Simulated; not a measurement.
**Zn + HLi (LiZnH): an exchange reaction of three atoms**

Aim: map the energy of Zn + HLi (the system Zn + HLi) over two coordinates, and find its wells, ridges and stiffness.

Computed with an electronic-structure code. Level: RKS CAM-B3LYP-D4/def2-TZVPD.

## Step 1: Reference: Zn by itself, as typed

Contents of input.yaml:

```yaml
crystal:
  periodic: [false, false, false]
  atoms:
    - { symbol: Zn, position_ang: [0.0, 0.0, 0.0] }
basis:
  gaussian: { orbitals: def2-TZVPD }
hamiltonian:
  xc: { name: CAM-B3LYP }
```

The run is started by

```console
> dft run input.yaml --threads 1 --pin off --max-ram 2560MiB --backend cpu --events-out ev --progress --plain --runs-dir out
```

Output:

```text
Warning: RAYON_NUM_THREADS=1 ignored (pool sized by the plan → 1); use --threads N
Engine: dft, x86_64-unknown-linux-gnu
Functional definition: CAM-B3LYP
  parameter alpha = 0.19
  parameter beta = 0.46
  parameter omega = 0.33/bohr
  parameter ac = 0.81
  exchange = (1 - alpha - beta)*b88_x + beta*b88_x_sr(omega) + alpha*exact_x + beta*exact_x_lr(omega)
  correlation = (1 - ac)*vwn5_c + ac*lyp_c
332 factors; integrals over basis functions are off by at most 1.7e-4 eV
76 factors; integrals over basis functions are off by at most 2.2e-4 eV
mean field evaluation 1: about -48422.7010 eV, gradient 1.7e1 eV
mean field evaluation 2: about -48422.3630 eV, gradient 3.0e1 eV
mean field evaluation 4: about -48422.8805 eV, gradient 2.2e-1 eV
mean field evaluation 8: about -48422.8803 eV, gradient 4.4e-3 eV
mean field -48422.88025899 eV, -1779.5080273107 hartree, gradient 7.2e-6 eV, S^2 0.000000; 0 other end points of the search recorded, 0 dependent functions left out
reference -48422.88033029 eV, -1779.5080299311 hartree; 15, 15 occupied and 36, 36 virtual orbitals, 332 factors
Total energy: -48422.88033029 eV, -1779.5080299311 hartree
```

It took 0.84 s on 1 thread of Intel Xeon Platinum 8375C at 2.90GHz (Ice Lake), shared host; peak memory 0.12 GiB.

## Step 2: Reference run: LiH, relaxed

Contents of input.yaml:

```yaml
crystal:
  periodic: [false, false, false]
  atoms:
    - { symbol: H, position_ang: [0.0, 0.0, 0.0] }
    - { symbol: Li, position_ang: [1.59, 0.0, 0.0] }
basis:
  gaussian: { orbitals: def2-TZVPD }
hamiltonian:
  xc: { name: CAM-B3LYP }
  dispersion: d4
output:
  forces: true
relax:
  f_tol: 0.003
  max_steps: 120
```

The run is started by

```console
> dft run input.yaml --threads 1 --pin off --max-ram 2560MiB --backend cpu --events-out ev --progress --plain --runs-dir out
```

Output:

```text
Warning: RAYON_NUM_THREADS=1 ignored (pool sized by the plan → 1); use --threads N
The last accepted step is kept in <dir> (removed where the run ends without a failure and the disk answers)
[... 8 set-up lines as earlier in the session ...]
216 factors; their error is unknown
146 factors; integrals over basis functions are off by at most 1.6e-5 eV
mean field evaluation 1: about -218.8512 eV, gradient 1.1e1 eV
mean field evaluation 2: about -219.3807 eV, gradient 2.7e0 eV
mean field evaluation 4: about -219.4157 eV, gradient 1.5e-1 eV
mean field evaluation 8: about -219.4156 eV, gradient 1.4e-2 eV
mean field -219.41558405 eV, -8.0633739885 hartree, gradient 1.2e-5 eV, S^2 0.000000; 0 other end points of the search recorded, 0 dependent functions left out
the calculation of the forces begins
reference -219.41568365 eV, -8.0633776487 hartree; 2, 2 occupied and 24, 24 virtual orbitals, 216 factors
relax step   1: F+E_penalty+E_count = -219.42492772 eV  Δ(F+E_penalty+E_count) = +0.000e0 eV  max|allowed force component| = 4.181e-2 eV/Å  Δτ_max = 0.0000 Å  (22 SCF iters, accepted)
these checks for a lower state are left out or cut short: starts, cluster_reference, orbital_swaps, neighbouring_geometries, increment
216 factors; their error is unknown
146 factors; integrals over basis functions are off by at most 1.6e-5 eV
mean field evaluation 16: about -219.4157 eV, gradient 8.4e-2 eV
mean field -219.41569917 eV, -8.0633782191 hartree, gradient 7.3e-5 eV, S^2 0.000000; 0 other end points of the search recorded, 0 dependent functions left out
the calculation of the forces begins
reference -219.41579871 eV, -8.0633818773 hartree; 2, 2 occupied and 24, 24 virtual orbitals, 216 factors
relax step   2: F+E_penalty+E_count = -219.42505877 eV  Δ(F+E_penalty+E_count) = -1.310e-4 eV  max|allowed force component| = 2.543e-3 eV/Å  Δτ_max = 0.0029 Å  (17 SCF iters, accepted)
216 factors; their error is unknown
146 factors; integrals over basis functions are off by at most 1.6e-5 eV
mean field evaluation 32: about -219.4157 eV, gradient 1.9e-4 eV
mean field -219.41569917 eV, -8.0633782191 hartree, gradient 7.3e-5 eV, S^2 0.000000; 1 other end points of the search recorded, 0 dependent functions left out
the calculation of the forces begins
reference -219.41579871 eV, -8.0633818773 hartree; 2, 2 occupied and 24, 24 virtual orbitals, 216 factors
Total energy: -219.42515831 eV, -8.0637258362 hartree
Atom 0 at     0.002944    -0.000000    -0.000000 Å, force     0.002543    -0.000000    -0.000000 eV/Å
Atom 1 at     1.587056     0.000000     0.000000 Å, force    -0.002543     0.000000     0.000000 eV/Å
Dipole moment:     1.188514    -0.000000     0.000000 e Å
```

Run time: 1.3 s. Hardware: 1 thread of Intel Xeon Platinum 8375C at 2.90GHz (Ice Lake), shared host; peak memory 0.12 GiB.

Step by step:

```
step  energy from step 1 (eV)  largest force component (eV/Å)
   1                   0.0000                          0.0418
   2                  -0.0001                          0.0025
```

The bond:

```
  bond  before (Å)  after (Å)  change (Å)
H1–Li2       1.590      1.584      -0.006
```

## Step 3: Setting up the map

- distance Zn1–H2: 15 values from 1.224 to 3.624 Å
- distance H2–Li3: 15 values from 1.272 to 3.672 Å

Nothing else is relaxed (the angle Zn1–H2–Li3 is fixed at 120 degrees). Energies count from Zn far from the relaxed HLi (each part in its own basis). Points are written as (first, second).

Of the runs on the grid, 3 are shown in the steps below; the others differ only in the two coordinates.

## Step 4: The run at (2.774 Å, 1.596 Å)

Contents of input.yaml:

```yaml
crystal:
  periodic: [false, false, false]
  atoms:
    - { symbol: Zn, position_ang: [-2.774, 0.0, 0.0] }
    - { symbol: H, position_ang: [0.0, 0.0, 0.0] }
    - { symbol: Li, position_ang: [0.798, 1.382177, 0.0] }
basis:
  gaussian: { orbitals: def2-TZVPD }
hamiltonian:
  xc: { name: CAM-B3LYP }
  dispersion: d4
output:
  forces: true
```

The run is started by

```console
> dft run input.yaml --threads 1 --pin off --max-ram 2560MiB --backend cpu --events-out ev --progress --plain --runs-dir out
```

Output:

```text
Warning: RAYON_NUM_THREADS=1 ignored (pool sized by the plan → 1); use --threads N
[... 8 set-up lines as earlier in the session ...]
684 factors; integrals over basis functions are off by at most 7.8e-4 eV
223 factors; integrals over basis functions are off by at most 5.3e-5 eV
mean field evaluation 1: about -48641.4938 eV, gradient 2.1e1 eV
mean field evaluation 2: about -48641.7271 eV, gradient 3.1e1 eV
mean field evaluation 4: about -48642.3296 eV, gradient 4.1e-1 eV
mean field evaluation 8: about -48642.3347 eV, gradient 2.1e-2 eV
mean field evaluation 16: about -48642.3347 eV, gradient 7.8e-5 eV
mean field -48642.33471231 eV, -1787.5728297189 hartree, gradient 7.8e-5 eV, S^2 0.000000; 0 other end points of the search recorded, 0 dependent functions left out
the calculation of the forces begins
reference -48642.33482757 eV, -1787.5728339545 hartree; 17, 17 occupied and 60, 60 virtual orbitals, 684 factors
Total energy: -48642.38229156 eV, -1787.5745782239 hartree
Atom 0 at    -2.774000     0.000000     0.000000 Å, force     0.001564    -0.003472     0.000000 eV/Å
Atom 1 at     0.000000     0.000000     0.000000 Å, force     0.027565     0.065991     0.000000 eV/Å
Atom 2 at     0.798000     1.382177     0.000000 Å, force    -0.029129    -0.062519     0.000000 eV/Å
Dipole moment:     0.956709     1.000130     0.000000 e Å
```

Run time: 1.9 s. Hardware: 1 thread of Intel Xeon Platinum 8375C at 2.90GHz (Ice Lake), shared host; peak memory 0.17 GiB.

On the map this point reads −7 kJ/mol.

## Step 5: Point (3.404 Å, 1.350 Å)

Contents of input.yaml:

```yaml
crystal:
  periodic: [false, false, false]
  atoms:
    - { symbol: Zn, position_ang: [-3.404, 0.0, 0.0] }
    - { symbol: H, position_ang: [0.0, 0.0, 0.0] }
    - { symbol: Li, position_ang: [0.675, 1.169134, 0.0] }
basis:
  gaussian: { orbitals: def2-TZVPD }
hamiltonian:
  xc: { name: CAM-B3LYP }
  dispersion: d4
output:
  forces: true
```

The run is started by

```console
> dft run input.yaml --threads 1 --pin off --max-ram 2560MiB --backend cpu --events-out ev --progress --plain --runs-dir out
```

Output:

```text
Warning: RAYON_NUM_THREADS=1 ignored (pool sized by the plan → 1); use --threads N
[... 8 set-up lines as earlier in the session ...]
684 factors; integrals over basis functions are off by at most 8.3e-4 eV
223 factors; integrals over basis functions are off by at most 7.3e-5 eV
mean field evaluation 1: about -48641.2286 eV, gradient 2.1e1 eV
mean field evaluation 2: about -48641.4838 eV, gradient 3.1e1 eV
mean field evaluation 4: about -48642.0745 eV, gradient 3.2e-1 eV
mean field evaluation 8: about -48642.0776 eV, gradient 2.3e-2 eV
mean field evaluation 16: about -48642.0776 eV, gradient 6.1e-5 eV
mean field -48642.07759439 eV, -1787.5633808093 hartree, gradient 6.1e-5 eV, S^2 0.000000; 0 other end points of the search recorded, 0 dependent functions left out
the calculation of the forces begins
reference -48642.07771107 eV, -1787.5633850974 hartree; 17, 17 occupied and 60, 60 virtual orbitals, 684 factors
Total energy: -48642.12108995 eV, -1787.5649792418 hartree
Atom 0 at    -3.404000     0.000000     0.000000 Å, force     0.041271     0.000151    -0.000000 eV/Å
Atom 1 at     0.000000     0.000000     0.000000 Å, force    -1.244607    -2.085153     0.000000 eV/Å
Atom 2 at     0.675000     1.169134     0.000000 Å, force     1.203336     2.085002    -0.000000 eV/Å
Dipole moment:     0.740495     0.907540     0.000000 e Å
```

Run time: 1.9 s. Hardware: 1 thread of Intel Xeon Platinum 8375C at 2.90GHz (Ice Lake), shared host; peak memory 0.16 GiB.

That is 18 kJ/mol from the zero.

## Step 6: Grid point (1.548 Å, 1.272 Å)

Contents of input.yaml:

```yaml
crystal:
  periodic: [false, false, false]
  atoms:
    - { symbol: Zn, position_ang: [-1.548, 0.0, 0.0] }
    - { symbol: H, position_ang: [0.0, 0.0, 0.0] }
    - { symbol: Li, position_ang: [0.636, 1.101584, 0.0] }
basis:
  gaussian: { orbitals: def2-TZVPD }
hamiltonian:
  xc: { name: CAM-B3LYP }
  dispersion: d4
output:
  forces: true
```

The run is started by

```console
> dft run input.yaml --threads 1 --pin off --max-ram 2560MiB --backend cpu --events-out ev --progress --plain --runs-dir out
```

Output:

```text
Warning: RAYON_NUM_THREADS=1 ignored (pool sized by the plan → 1); use --threads N
[... 8 set-up lines as earlier in the session ...]
684 factors; integrals over basis functions are off by at most 9.7e-4 eV
222 factors; integrals over basis functions are off by at most 4.0e-5 eV
mean field evaluation 1: about -48640.2732 eV, gradient 2.5e1 eV
mean field evaluation 2: about -48640.3586 eV, gradient 3.7e1 eV
mean field evaluation 4: about -48641.1624 eV, gradient 6.9e-1 eV
mean field evaluation 8: about -48641.1900 eV, gradient 8.7e-2 eV
mean field evaluation 16: about -48641.1900 eV, gradient 1.9e-4 eV
mean field -48641.19004982 eV, -1787.5307641482 hartree, gradient 1.9e-5 eV, S^2 0.000000; 0 other end points of the search recorded, 0 dependent functions left out
the calculation of the forces begins
reference -48641.19016512 eV, -1787.5307683854 hartree; 17, 17 occupied and 60, 60 virtual orbitals, 684 factors
Total energy: -48641.22481333 eV, -1787.5320416835 hartree
Atom 0 at    -1.548000     0.000000     0.000000 Å, force    -2.782896     0.142048     0.000000 eV/Å
Atom 1 at     0.000000     0.000000     0.000000 Å, force     1.106120    -3.392055    -0.000000 eV/Å
Atom 2 at     0.636000     1.101584     0.000000 Å, force     1.676776     3.250007     0.000000 eV/Å
Dipole moment:     1.376480     0.586379    -0.000000 e Å
```

Wall time 2.1 s (1 thread of Intel Xeon Platinum 8375C at 2.90GHz (Ice Lake), shared host); peak memory 0.17 GiB.

That is 104 kJ/mol from the zero.

## Step 7: The map

225 points were computed. Energies in kJ/mol, from Zn far from the relaxed HLi (each part in its own basis):

| distance H2–Li3 (Å) ↓, distance Zn1–H2 (Å) → | 1.224 | 1.302 | 1.415 | 1.548 | 1.695 | 1.853 | 2.022 | 2.199 | 2.383 | 2.575 | 2.774 | 2.978 | 3.188 | 3.404 | 3.624 |
| --- | --- | --- | --- | --- | --- | --- | --- | --- | --- | --- | --- | --- | --- | --- | --- |
| 3.672 | 352 | 292 | 238 | 208 | 196 | 196 | 202 | 212 | 221 | 229 | 234 | 239 | 242 | 245 | 247 |
| 3.452 | 343 | 283 | 228 | 196 | 183 | 181 | 186 | 194 | 201 | 208 | 213 | 216 | 219 | 222 | 224 |
| 3.236 | 334 | 273 | 217 | 184 | 169 | 165 | 167 | 173 | 179 | 185 | 189 | 192 | 195 | 197 | 199 |
| 3.026 | 324 | 262 | 205 | 170 | 153 | 147 | 147 | 151 | 156 | 160 | 163 | 166 | 169 | 171 | 173 |
| 2.822 | 314 | 251 | 193 | 155 | 136 | 128 | 125 | 127 | 130 | 133 | 136 | 139 | 141 | 143 | 145 |
| 2.623 | 304 | 239 | 179 | 140 | 117 | 106 | 102 | 102 | 104 | 106 | 108 | 110 | 112 | 114 | 116 |
| 2.431 | 293 | 227 | 165 | 123 | 98 | 84 | 77 | 76 | 77 | 78 | 80 | 81 | 83 | 85 | 87 |
| 2.247 | 284 | 216 | 151 | 107 | 79 | 63 | 54 | 51 | 50 | 51 | 52 | 54 | 55 | 57 | 59 |
| 2.070 | 272 | 204 | 139 | 93 | 65 | 46 | 36 | 30 | 28 | 28 | 29 | 30 | 31 | 33 | 35 |
| 1.901 | 258 | 189 | 123 | 77 | 48 | 31 | 22 | 17 | 15 | 14 | 14 | 14 | 15 | 16 | 17 |
| 1.743 | 247 | 177 | 111 | 64 | 35 | 18 | 8 | 3 | 0 | −1 | −1 | −1 | 0 | 1 | 2 |
| 1.596 | 243 | 173 | 106 | 59 | 30 | 13 | 2 | −3 | −6 | −7 | −7 | −7 | −7 | −6 | −5 |
| 1.463 | 251 | 180 | 112 | 64 | 35 | 19 | 7 | 2 | 0 | −2 | −2 | −2 | −1 | 0 | 1 |
| 1.350 | 272 | 199 | 130 | 82 | 53 | 36 | 25 | 20 | 18 | 17 | 16 | 16 | 17 | 18 | 19 |
| 1.272 | 297 | 223 | 153 | 104 | 75 | 59 | 48 | 43 | 41 | 39 | 39 | 39 | 40 | 41 | 42 |

The dipole moment (D) at each point:

| distance H2–Li3 (Å) ↓, distance Zn1–H2 (Å) → | 1.224 | 1.302 | 1.415 | 1.548 | 1.695 | 1.853 | 2.022 | 2.199 | 2.383 | 2.575 | 2.774 | 2.978 | 3.188 | 3.404 | 3.624 |
| --- | --- | --- | --- | --- | --- | --- | --- | --- | --- | --- | --- | --- | --- | --- | --- |
| 3.672 | 5.51 | 5.88 | 6.44 | 7.12 | 7.90 | 8.72 | 9.55 | 10.28 | 10.86 | 11.23 | 11.39 | 11.39 | 11.29 | 11.16 | 11.01 |
| 3.452 | 5.61 | 5.97 | 6.52 | 7.19 | 7.95 | 8.75 | 9.53 | 10.20 | 10.69 | 10.96 | 11.05 | 11.00 | 10.87 | 10.72 | 10.57 |
| 3.236 | 5.74 | 6.10 | 6.65 | 7.31 | 8.05 | 8.81 | 9.53 | 10.11 | 10.49 | 10.66 | 10.66 | 10.56 | 10.42 | 10.26 | 10.11 |
| 3.026 | 5.93 | 6.28 | 6.82 | 7.46 | 8.17 | 8.88 | 9.52 | 9.99 | 10.25 | 10.31 | 10.24 | 10.10 | 9.93 | 9.77 | 9.62 |
| 2.822 | 6.17 | 6.52 | 7.04 | 7.67 | 8.33 | 8.97 | 9.49 | 9.83 | 9.96 | 9.92 | 9.79 | 9.62 | 9.44 | 9.27 | 9.12 |
| 2.623 | 6.49 | 6.83 | 7.33 | 7.92 | 8.52 | 9.05 | 9.43 | 9.62 | 9.62 | 9.49 | 9.31 | 9.11 | 8.92 | 8.76 | 8.62 |
| 2.431 | 6.89 | 7.22 | 7.69 | 8.21 | 8.71 | 9.10 | 9.32 | 9.34 | 9.23 | 9.04 | 8.82 | 8.61 | 8.42 | 8.25 | 8.12 |
| 2.247 | 7.40 | 7.70 | 8.11 | 8.52 | 8.87 | 9.08 | 9.12 | 9.02 | 8.82 | 8.58 | 8.34 | 8.12 | 7.93 | 7.77 | 7.64 |
| 2.070 | 8.04 | 8.26 | 8.53 | 8.77 | 8.93 | 8.96 | 8.86 | 8.65 | 8.39 | 8.12 | 7.87 | 7.64 | 7.46 | 7.30 | 7.18 |
| 1.901 | 8.60 | 8.68 | 8.78 | 8.84 | 8.83 | 8.72 | 8.52 | 8.26 | 7.97 | 7.68 | 7.42 | 7.20 | 7.02 | 6.87 | 6.76 |
| 1.743 | 8.43 | 8.54 | 8.63 | 8.64 | 8.57 | 8.40 | 8.16 | 7.86 | 7.56 | 7.27 | 7.01 | 6.80 | 6.62 | 6.48 | 6.38 |
| 1.596 | 7.97 | 8.11 | 8.23 | 8.27 | 8.20 | 8.03 | 7.78 | 7.49 | 7.18 | 6.90 | 6.65 | 6.44 | 6.27 | 6.14 | 6.04 |
| 1.463 | 7.52 | 7.65 | 7.78 | 7.85 | 7.81 | 7.66 | 7.43 | 7.14 | 6.85 | 6.58 | 6.33 | 6.13 | 5.98 | 5.85 | 5.76 |
| 1.350 | 7.12 | 7.25 | 7.38 | 7.46 | 7.45 | 7.33 | 7.12 | 6.86 | 6.58 | 6.32 | 6.08 | 5.89 | 5.74 | 5.63 | 5.54 |
| 1.272 | 6.85 | 6.97 | 7.10 | 7.19 | 7.19 | 7.09 | 6.91 | 6.66 | 6.40 | 6.15 | 5.92 | 5.74 | 5.59 | 5.48 | 5.40 |

## Step 8: What came out

| quantity | value |
| --- | --- |
| lowest point | (2.774 Å, 1.596 Å), −7 kJ/mol |
| highest computed point | (1.224 Å, 3.672 Å), 359 kJ/mol above the lowest |
| dipole moment (D) | 5.40 at (3.624 Å, 1.272 Å) to 11.39 at (2.978 Å, 3.672 Å); 6.65 at the lowest point |
| time for the whole task | 8.3 min on 1 thread, shared host |

The lowest computed point is at (2.774 Å, 1.596 Å), −7 kJ/mol from Zn far from the relaxed HLi (each part in its own basis). The highest computed point, (1.224 Å, 3.672 Å), lies 359 kJ/mol above the lowest. The reference is spin-restricted, so regions with a bond pulled apart lie too high.
